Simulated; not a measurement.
# HfTeSe4: the cost of one run

Computed with an electronic-structure code (DFT PBE, scalar-relativistic, plane waves, PAW, unless a step's input says otherwise).

**1. The system as given**

The structure is tetragonal, space group P4/mmm (No. 123). The conventional cell has a = 5.385 Å, b = 5.385 Å, c = 6.399 Å, α = 90.00°, β = 90.00°, γ = 90.00°. Around Hf (site symmetry 4/mmm) lie 4 Te at 3.81 Å and 16 Se at 4.33 Å. Te (site symmetry 4/mmm) has 8 Se at 3.56 Å and 4 Hf at 3.81 Å in its first shell of neighbours. Se (site symmetry m2m) is surrounded by 3 Se at 2.21 to 2.26 Å.

Structure file:

```
Hf Te Se
1.0
     5.38533    0.00000    0.00000
     0.00000    5.38533    0.00000
     0.00000    0.00000    6.39944
Hf Te Se
1 1 4
Direct
  0.50000 0.50000 0.50000
  0.00000 0.00000 0.50000
  0.29005 0.00000 0.00000
  0.70995 0.00000 0.00000
  0.00000 0.29005 0.00000
  0.00000 0.70995 0.00000
```

The cell is invented: random cell by space group and Wyckoff sites (P4/mmm, No. 123). Its size is a rough estimate.

**2. Probe: one point on a coarse mesh**

The input, input.yaml:

```yaml
crystal:
  lattice:
    - [5.38533252, 0.0, 0.0]
    - [0.0, 5.38533252, 0.0]
    - [0.0, 0.0, 6.39943567]
  atoms:
    - { symbol: Hf, position: [0.5, 0.5, 0.5] }
    - { symbol: Te, position: [0.0, 0.0, 0.5] }
    - { symbol: Se, position: [0.29004786, 0.0, 0.0] }
    - { symbol: Se, position: [0.70995214, 0.0, 0.0] }
    - { symbol: Se, position: [0.0, 0.29004786, 0.0] }
    - { symbol: Se, position: [0.0, 0.70995214, 0.0] }
basis:
  ecutwfc: 420
kpoints:
  mp_grid: { grid: [4, 4, 4] }
hamiltonian:
  xc: pbe
scf:
  occupations: { method: gaussian, width: 0.1 }
  lower_state_search: "off"
output:
  forces: true
  stress: true
  eigenvalues: true
```

The run is started by

```console
> dft run input.yaml --threads 1 --pin off --max-ram 2560MiB --backend cpu --events-out ev --progress --plain --runs-dir out
```

**Question.** How long does this run take on 1 thread of Intel Xeon 6975P-C (Granite Rapids), shared host, and how much memory does it need?

About 6.8 s, with a peak of 0.6 GiB.
